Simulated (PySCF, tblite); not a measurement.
# C7H12AlBrClF, a complex of two parts: infrared bands, NMR shifts, interaction energy, core binding energies and electronic excitations, part 4 of 4

tblite 0.8.0 and PySCF 2.14.0. Atoms count from 0, parts from 1. The steps go on from the part before.

## Step 9: Shielding tensors: BP86/def2-SVP in benzene

Job settings and geometry (Å):

```
{"job": {"kind": "nmr", "xc": "BP86", "basis": "def2-SVP", "pop": false, "solvent": "benzene", "scf": {"aux": "def2-universal-jkfit"}}, "charge": 0, "multiplicity": 1, "parts": [{"atoms": "0-18", "charge": 0, "multiplicity": 1}, {"atoms": "19-22", "charge": 0, "multiplicity": 1}]}
C     -1.788181     0.229818    -0.493396
C     -0.970186     1.308823     0.204688
C      0.116595     0.559942     0.959690
C      1.562631     1.003886     0.692932
C      1.707958    -0.125486    -0.338583
C      0.363611    -0.717680     0.129415
C     -0.764538    -0.839046    -0.897955
H     -2.507059    -0.184933     0.215220
H     -2.340911     0.620402    -1.348180
H     -1.571160     1.966687     0.830581
H     -0.477461     1.956763    -0.571864
H     -0.154277     0.430756     2.007954
H      1.680774     2.020215     0.315555
H      2.208916     0.874355     1.558119
H      2.574368    -0.768989    -0.208844
H      1.683083     0.224711    -1.369112
H      0.484436    -1.624213     0.719575
H     -0.387687    -0.644723    -1.901959
H     -1.209686    -1.832251    -0.897407
F     -2.034244     3.588856    -1.721926
Al    -0.440419     3.288535    -2.033881
Cl     0.992506     4.565412    -1.390356
Br    -0.052174     1.831507    -3.701343
```

Level: GIAO BP86/def2-SVP NMR shielding, non-relativistic, IEF-PCM benzene.

Standard output:

```text
final grid: 191240 points
cycle   1  E = -3650.1168234968  dE = -1.088e-01  |g| = 8.713e-01  |ddm| = 5.341e+00
cycle   2  E = -3649.6328998698  dE =  4.839e-01  |g| = 1.826e+00  |ddm| = 2.885e+00
cycle   3  E = -3650.2786528780  dE = -6.458e-01  |g| = 2.528e-01  |ddm| = 1.981e+00
cycle   4  E = -3650.2917432296  dE = -1.309e-02  |g| = 9.129e-02  |ddm| = 3.696e-01
cycle   5  E = -3650.2934207578  dE = -1.678e-03  |g| = 2.316e-02  |ddm| = 1.355e-01
cycle   6  E = -3650.2935325887  dE = -1.118e-04  |g| = 9.725e-03  |ddm| = 4.384e-02
cycle   7  E = -3650.2935537966  dE = -2.121e-05  |g| = 1.924e-03  |ddm| = 1.183e-02
cycle   8  E = -3650.2935545381  dE = -7.415e-07  |g| = 5.825e-04  |ddm| = 2.396e-03
cycle   9  E = -3650.2935545796  dE = -4.149e-08  |g| = 1.531e-04  |ddm| = 7.438e-04
cycle  10  E = -3650.2935545851  dE = -5.475e-09  |g| = 4.744e-05  |ddm| = 2.259e-04
cycle  11  E = -3650.2935545855  dE = -4.511e-10  |g| = 1.500e-05  |ddm| = 6.583e-05
converged SCF energy = -3650.2935545855

GIAO shielding tensors (ppm)
atom      isotropic    diamagn.    paramagn.     s11        s22        s33       span
  0 C      158.712     253.253     -94.540    127.710    172.451    175.975     48.265
  1 C      123.980     256.350    -132.370     89.349    134.972    147.619     58.270
  2 C      150.658     256.292    -105.634    126.085    161.387    164.501     38.416
  3 C      167.852     256.408     -88.557    146.666    173.046    183.843     37.177
  4 C      165.306     257.119     -91.813    144.826    162.367    188.725     43.898
  5 C      154.282     254.243     -99.961    124.210    168.666    169.972     45.763
  6 C      156.252     252.039     -95.788    132.986    156.144    179.625     46.640
  7 H       30.010      32.646      -2.636     24.857     27.693     37.480     12.623
  8 H       29.321      32.221      -2.900     25.430     28.767     33.765      8.335
  9 H       28.129      32.172      -4.042     25.067     27.604     31.717      6.650
 10 H       31.666      44.340     -12.674     26.732     28.864     39.403     12.671
 11 H       29.110      34.223      -5.114     24.518     27.683     35.128     10.611
 12 H       30.122      34.591      -4.469     24.497     29.981     35.886     11.389
 13 H       29.592      31.507      -1.914     26.203     27.198     35.377      9.174
 14 H       29.591      31.162      -1.571     26.334     26.876     35.564      9.230
 15 H       29.980      36.757      -6.777     25.963     30.511     33.466      7.503
 16 H       29.111      34.456      -5.344     24.511     28.198     34.625     10.114
 17 H       29.797      35.561      -5.764     25.938     28.792     34.660      8.722
 18 H       29.787      31.902      -2.116     25.142     27.435     36.784     11.642
 19 F      305.000     463.720    -158.720    248.902    267.021    399.077    150.175
 20 Al     471.032     797.320    -326.287    413.345    466.548    533.204    119.859
 21 Cl     934.670    1147.563    -212.893    853.429    879.634   1070.947    217.518
 22 Br    2697.718    3125.484    -427.766   2536.874   2577.281   2978.999    442.125

== part 1 alone, relaxed ==
final grid: 142920 points
cycle   1  E = -273.6332999362  dE =  5.816e-01  |g| = 5.680e-01  |ddm| = 4.845e+00
cycle   2  E = -273.4968794929  dE =  1.364e-01  |g| = 9.276e-01  |ddm| = 2.083e+00
cycle   3  E = -273.7301895673  dE = -2.333e-01  |g| = 7.804e-02  |ddm| = 1.425e+00
cycle   4  E = -273.7314713508  dE = -1.282e-03  |g| = 2.742e-02  |ddm| = 1.875e-01
cycle   5  E = -273.7316327499  dE = -1.614e-04  |g| = 9.731e-03  |ddm| = 3.868e-02
cycle   6  E = -273.7316558341  dE = -2.308e-05  |g| = 1.282e-03  |ddm| = 1.707e-02
cycle   7  E = -273.7316562299  dE = -3.958e-07  |g| = 2.605e-04  |ddm| = 4.035e-03
cycle   8  E = -273.7316562437  dE = -1.377e-08  |g| = 1.314e-04  |ddm| = 4.591e-04
cycle   9  E = -273.7316562480  dE = -4.358e-09  |g| = 2.143e-05  |ddm| = 1.813e-04
cycle  10  E = -273.7316562135  dE =  3.455e-08  |g| = 5.521e-06  |ddm| = 4.095e-05
cycle  11  E = -273.7316562135  dE = -1.819e-12  |g| = 3.865e-06  |ddm| = 9.393e-06
converged SCF energy = -273.7316562135

GIAO shielding tensors (ppm)
atom      isotropic    diamagn.    paramagn.     s11        s22        s33       span
  0 C      159.544     249.505     -89.961    128.695    171.416    178.520     49.825
  1 C      152.366     249.978     -97.612    125.881    156.902    174.315     48.433
  2 C      154.946     252.503     -97.556    128.190    164.961    171.688     43.497
  3 C      167.276     254.430     -87.154    144.648    169.654    187.527     42.879
  4 C      166.404     254.638     -88.234    143.116    168.038    188.057     44.942
  5 C      155.289     252.630     -97.341    127.696    166.145    172.026     44.330
  6 C      152.256     249.814     -97.558    126.170    155.916    174.681     48.512
  7 H       30.415      31.208      -0.793     25.919     28.320     37.005     11.086
  8 H       29.891      29.355       0.536     25.406     27.260     37.008     11.602
  9 H       29.612      29.830      -0.218     25.575     27.566     35.695     10.120
 10 H       30.389      33.707      -3.319     26.546     29.208     35.413      8.867
 11 H       29.317      32.402      -3.085     25.011     28.610     34.330      9.319
 12 H       30.346      32.317      -1.971     27.079     28.141     35.819      8.740
 13 H       29.596      29.216       0.380     26.634     27.153     35.002      8.369
 14 H       29.568      29.113       0.455     26.577     27.116     35.010      8.434
 15 H       30.334      32.665      -2.331     27.175     28.221     35.607      8.432
 16 H       29.306      32.407      -3.101     25.048     28.632     34.236      9.188
 17 H       30.388      33.489      -3.102     26.499     29.204     35.459      8.960
 18 H       29.614      29.786      -0.171     25.544     27.593     35.706     10.162

== part 2 alone, relaxed ==
final grid: 48320 points
cycle   1  E = -3376.4633219326  dE = -7.473e-01  |g| = 6.996e-01  |ddm| = 2.294e+00
cycle   2  E = -3376.0391781389  dE =  4.241e-01  |g| = 1.709e+00  |ddm| = 1.927e+00
cycle   3  E = -3376.5505378738  dE = -5.114e-01  |g| = 1.575e-01  |ddm| = 1.384e+00
cycle   4  E = -3376.5560772983  dE = -5.539e-03  |g| = 7.440e-02  |ddm| = 2.872e-01
cycle   5  E = -3376.5574237941  dE = -1.346e-03  |g| = 1.552e-02  |ddm| = 9.579e-02
cycle   6  E = -3376.5574714075  dE = -4.761e-05  |g| = 3.739e-03  |ddm| = 1.577e-02
cycle   7  E = -3376.5574745518  dE = -3.144e-06  |g| = 1.159e-03  |ddm| = 4.428e-03
cycle   8  E = -3376.5574748428  dE = -2.911e-07  |g| = 3.862e-04  |ddm| = 1.531e-03
cycle   9  E = -3376.5574748758  dE = -3.301e-08  |g| = 2.769e-05  |ddm| = 4.568e-04
cycle  10  E = -3376.5574748760  dE = -1.464e-10  |g| = 8.432e-06  |ddm| = 3.591e-05
converged SCF energy = -3376.5574748760

GIAO shielding tensors (ppm)
atom      isotropic    diamagn.    paramagn.     s11        s22        s33       span
  0 F      300.863     465.806    -164.943    227.312    268.372    406.904    179.592
  1 Al     456.009     796.953    -340.944    407.099    439.414    521.514    114.415
  2 Cl     953.230    1147.689    -194.459    866.194    898.343   1095.153    228.959
  3 Br    2724.972    3123.040    -398.068   2575.644   2579.554   3019.718    444.074
```

Wall time 56 s (1 thread of AMD EPYC 9R45, shared host); peak memory 1.5 GiB.

In short: σ C1 124.0, C2 150.7, C5 154.3, C6 156.3, H9 28.13, H11 29.11 ppm.

## Step 10: Shielding tensors: BHandHLYP/STO-3G

Job settings and geometry (Å):

```
{"job": {"kind": "nmr", "xc": "BHandHLYP", "basis": "STO-3G", "pop": false, "scf": {"conv": 0.01, "max_cycle": 95}, "iso": false}, "charge": 0, "multiplicity": 1, "parts": [{"atoms": "0-18", "charge": 0, "multiplicity": 1}, {"atoms": "19-22", "charge": 0, "multiplicity": 1}]}
C     -1.788181     0.229818    -0.493396
C     -0.970186     1.308823     0.204688
C      0.116595     0.559942     0.959690
C      1.562631     1.003886     0.692932
C      1.707958    -0.125486    -0.338583
C      0.363611    -0.717680     0.129415
C     -0.764538    -0.839046    -0.897955
H     -2.507059    -0.184933     0.215220
H     -2.340911     0.620402    -1.348180
H     -1.571160     1.966687     0.830581
H     -0.477461     1.956763    -0.571864
H     -0.154277     0.430756     2.007954
H      1.680774     2.020215     0.315555
H      2.208916     0.874355     1.558119
H      2.574368    -0.768989    -0.208844
H      1.683083     0.224711    -1.369112
H      0.484436    -1.624213     0.719575
H     -0.387687    -0.644723    -1.901959
H     -1.209686    -1.832251    -0.897407
F     -2.049061     3.056147    -1.137119
Al    -0.455236     2.755826    -1.449074
Cl     0.977689     4.032703    -0.805549
Br    -0.066991     1.298798    -3.116536
```

With the program's defaults for keys left out, this is: GIAO BHandHLYP/STO-3G NMR shielding, non-relativistic, gas phase.

Standard output:

```text
final grid: 191240 points
cycle   1  E = -3609.6489659263  dE = -1.662e+00  |g| = 5.730e-01  |ddm| = 5.921e+00
cycle   2  E = -3609.7525781801  dE = -1.036e-01  |g| = 4.071e-01  |ddm| = 1.883e+00
cycle   3  E = -3609.8095860508  dE = -5.701e-02  |g| = 4.436e-02  |ddm| = 7.310e-01
cycle   4  E = -3609.8104537607  dE = -8.677e-04  |g| = 9.915e-03  |ddm| = 1.028e-01
converged SCF energy = -3609.8104537607

GIAO shielding tensors (ppm)
atom      isotropic    diamagn.    paramagn.     s11        s22        s33       span
  0 C      202.597     246.396     -43.799    174.872    212.825    220.094     45.221
  1 C      176.825     249.303     -72.478    156.429    174.702    199.345     42.917
  2 C      195.981     249.504     -53.524    174.699    204.805    208.438     33.739
  3 C      210.599     249.973     -39.374    201.722    205.055    225.018     23.296
  4 C      207.992     249.636     -41.644    196.002    203.133    224.841     28.838
  5 C      196.063     247.377     -51.315    170.862    206.603    210.723     39.860
  6 C      205.395     246.303     -40.907    183.464    210.931    221.791     38.327
  7 H       31.061      31.977      -0.916     25.108     26.883     41.193     16.085
  8 H       30.965      31.848      -0.883     25.779     30.221     36.895     11.116
  9 H       29.642      33.015      -3.374     24.248     28.728     35.949     11.701
 10 H       39.650      45.230      -5.580     31.739     34.292     52.919     21.179
 11 H       31.051      33.504      -2.453     24.941     27.959     40.252     15.311
 12 H       31.432      33.109      -1.677     22.348     30.795     41.152     18.804
 13 H       31.363      31.697      -0.335     26.006     27.279     40.803     14.797
 14 H       31.488      31.687      -0.198     26.283     26.814     41.368     15.085
 15 H       31.337      33.959      -2.622     25.003     31.730     37.278     12.275
 16 H       30.895      33.422      -2.526     24.403     28.204     40.080     15.677
 17 H       30.217      32.939      -2.722     22.405     29.335     38.909     16.504
 18 H       31.540      31.852      -0.312     25.153     27.269     42.196     17.043
 19 F      464.037     460.033       4.004    372.911    426.521    592.679    219.768
 20 Al     498.858     784.842    -285.984    440.107    506.247    550.221    110.114
 21 Cl    1197.428    1131.321      66.107   1093.321   1204.316   1294.646    201.325
 22 Br    3183.209    3101.188      82.021   3071.215   3176.837   3301.577    230.362
```

Run time: 10 s. Hardware: 1 thread of AMD EPYC 9R45, shared host; peak memory 0.82 GiB.

The run ended normally, but its values are not to be used: the contact was pushed to 0.6 of its length.

## Step 11: Side by side: NMR shifts

Isotropic shieldings (ppm) of some atoms, chosen among heavy atoms and hydrogens apart, with basis size and wall time:

```
                     run     C5     C3    H13    H10    F19   Al20  Br22  functions  time
           PBE0/pcSseg-1  147.4  160.7  29.33  32.35  316.5  446.1  2708        285  89 s
BP86/def2-SVP in benzene  154.3  167.9  29.59  31.67  305.0  471.0  2698        240  56 s
```

## Step 12: Side by side

Energies in kcal/mol, with wall time:

```
                  run  counterpoise  BSSE  electrostatic  Pauli  orbital  dispersion     time
 PBE0-D3(BJ)/def2-SVP         -7.33  3.79          -4.06  14.95   -17.36       -4.64     61 s
wB97M-D3(BJ)/def2-SVP         -6.24  4.29          -4.59  15.22   -16.43       -4.74  1.8 min
```

## Step 13: Results

The summary covers parts 1 to 4.

```
                                                    quantity                                                                        value
                                   binding energy (GFN2-xTB)                                                              -10.96 kcal/mol
                   strongest single infrared mode (GFN2-xTB)                                                                    2561 cm⁻¹
                      13C shifts against TMS (PBE0/pcSseg-1)                                 68.9, 42.4, 39.5, 37.1, 34.9, 28.2, 26.2 ppm
                       1H shifts against TMS (PBE0/pcSseg-1)  3.55, 2.72, 2.61, 2.45, 2.38, 2.37, 2.02, 2.00, 1.89, 1.71, 1.68, -0.63 ppm
                    19F shifts against CFCl3 (PBE0/pcSseg-1)                                                                   -145.6 ppm
                   27Al shifts against AlH4- (PBE0/pcSseg-1)                                                                     43.9 ppm
                     35Cl shifts against HCl (PBE0/pcSseg-1)                                                                       10 ppm
                     79Br shifts against HBr (PBE0/pcSseg-1)                                                                      -86 ppm
                             largest proton shift on binding                                                               H10, -1.95 ppm
     interaction energy, counterpoise (PBE0-D3(BJ)/def2-SVP)                                                               -7.33 kcal/mol
                                         superposition error                                                                3.79 kcal/mol
                           binding energy (with deformation)                                                               -5.85 kcal/mol
             ΔG of binding, 298 K, 1 atm (xTB thermal terms)                                                                +5.6 kcal/mol
C1s binding energies, SCAN/pcX-2 (standing for 2 of 7 atoms)                                                      C1 291.16, C0 290.66 eV
                           Al2p binding energies, SCAN/pcX-2                                                                Al20 82.15 eV
                           lowest singlet (wB97X-D/def2-SVP)                                                  6.72 eV (185 nm), f = 0.010
                    brightest single state of those computed                                                  state 6, 7.73 eV, f = 0.081
                                              lowest triplet                                                                      6.45 eV
                              range of the shielding of Al20                                                           446.1 to 471.0 ppm
 range of the interaction energy over the runs of this table                                                      -7.33 to -6.24 kcal/mol
                                                        runs                            9, of which 0 failed and 1 ended on unsound input
```

In words: In the structure that the search hands on, at its xTB geometry, the leading contact, judged by the atoms' radii, is H10···Al20 (inside the van der Waals sum, 1.98 Å). No mode is imaginary at GFN2-xTB; the softest lies at 1 cm⁻¹. At PBE0/pcSseg-1: The largest span, 422 ppm, is at Br22, where the paramagnetic term is -418 ppm. On binding (GIAO PBE0/pcSseg-1 NMR shielding, non-relativistic, gas phase), H10 moves most among the protons, 1.95 ppm upfield. The attractive terms split as orbital 67 %, dispersion 18 %, electrostatic 16 %, against 14.95 kcal/mol of Pauli repulsion. The terms sum to the uncorrected energy, so the orbital term holds the superposition error. With harmonic xTB thermal terms the free energy of binding in the gas phase is about +5.6 kcal/mol; soft modes make that rough. The geometry is that of tight binding, not a minimum at this level, so the binding values are rough. The C1s levels kept as sound span 0.49 eV, from C0 (carbon bonded to 2 C, 2 H) up to C1 (carbon bonded to 2 C, 2 H). Only 2 of the 7 C atoms are covered by sound results. The first singlet state (HOMO−2→LUMO 0.97) lies at 6.72 eV and is weak; of the 6 states computed, the strongest absorption comes from state 6 at 7.73 eV (the last computed, so partners may be missing). The lowest triplet lies 0.26 eV below the lowest singlet (triplets in Tamm-Dancoff, singlets in full TDDFT). The basis of wB97X-D/def2-SVP has no diffuse functions, so Rydberg states are missing and the high states are unreliable. The interaction energy runs from -7.33 (PBE0-D3(BJ)/def2-SVP) to -6.24 kcal/mol (wB97M-D3(BJ)/def2-SVP). Spin-orbit coupling is left out, which matters for shieldings and couplings at and beside the heavy atoms.
